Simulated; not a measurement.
# Eu2TaAlO6: the cost of one run

Computed with an electronic-structure code (DFT r²SCAN, scalar-relativistic, plane waves, PAW, unless a step's input says otherwise).

**1. Starting point**

The structure is cubic, space group Fm-3m (No. 225). The conventional cell has a = 7.869 Å, b = 7.869 Å, c = 7.869 Å, α = 90.00°, β = 90.00°, γ = 90.00°. Around Al (site symmetry m-3m) lie 6 O at 1.92 Å. Eu (site symmetry -43m) has 12 O at 2.78 Å in its first shell of neighbours. O (site symmetry 4mm) has 1 Al at 1.92 Å and 1 Ta at 2.01 Å and 4 Eu at 2.78 Å in its first shell of neighbours. Ta (site symmetry m-3m) is surrounded by 6 O at 2.01 Å.

As a file:

```
Al Eu O Ta
1.0
     0.00000    3.93468    3.93468
     3.93468    0.00000    3.93468
     3.93468    3.93468    0.00000
Al Eu O Ta
1 2 6 1
Direct
  0.00000 0.00000 0.00000
  0.25000 0.25000 0.25000
  0.75000 0.75000 0.75000
  0.75539 0.24461 0.24461
  0.24461 0.75539 0.75539
  0.24461 0.75539 0.24461
  0.75539 0.24461 0.75539
  0.24461 0.24461 0.75539
  0.75539 0.75539 0.24461
  0.50000 0.50000 0.50000
```

Starting moments: Eu 7.00 μB.

**2. At the starting volume (r²SCAN, 4×4×4 mesh)**

File input.yaml:

```yaml
crystal:
  lattice:
    - [0.0, 3.93467593, 3.93467593]
    - [3.93467593, 0.0, 3.93467593]
    - [3.93467593, 3.93467593, 0.0]
  atoms:
    - { symbol: Al, position: [0.0, 0.0, 0.0] }
    - { symbol: Eu, position: [0.25, 0.25, 0.25], spin: 7.0 }
    - { symbol: Eu, position: [0.75, 0.75, 0.75], spin: 7.0 }
    - { symbol: O, position: [0.755388, 0.244612, 0.244612] }
    - { symbol: O, position: [0.244612, 0.755388, 0.755388] }
    - { symbol: O, position: [0.244612, 0.755388, 0.244612] }
    - { symbol: O, position: [0.755388, 0.244612, 0.755388] }
    - { symbol: O, position: [0.244612, 0.244612, 0.755388] }
    - { symbol: O, position: [0.755388, 0.755388, 0.244612] }
    - { symbol: Ta, position: [0.5, 0.5, 0.5] }
basis:
  ecutwfc: 500
kpoints:
  mp_grid: { grid: [4, 4, 4] }
hamiltonian:
  xc: r2scan
scf:
  occupations: { method: gaussian, width: 0.1 }
  lower_state_search: "off"
output:
  forces: true
  stress: true
  eigenvalues: true
  populations: true
  hubbard: { sites: [{ species: Eu, l: f }] }
magnetization:
  spin_polarized: true
```

Command:

```
> dft run input.yaml --threads 8 --pin off --max-ram 14336MiB --backend cpu --events-out ev --progress --plain --runs-dir out
```

Q: Estimate wall time and peak memory on 8 threads of Intel Xeon Platinum 8259CL at 2.50GHz (Skylake/Cascade Lake), shared host.

About 9.1 s, with a peak of 1.1 GiB.
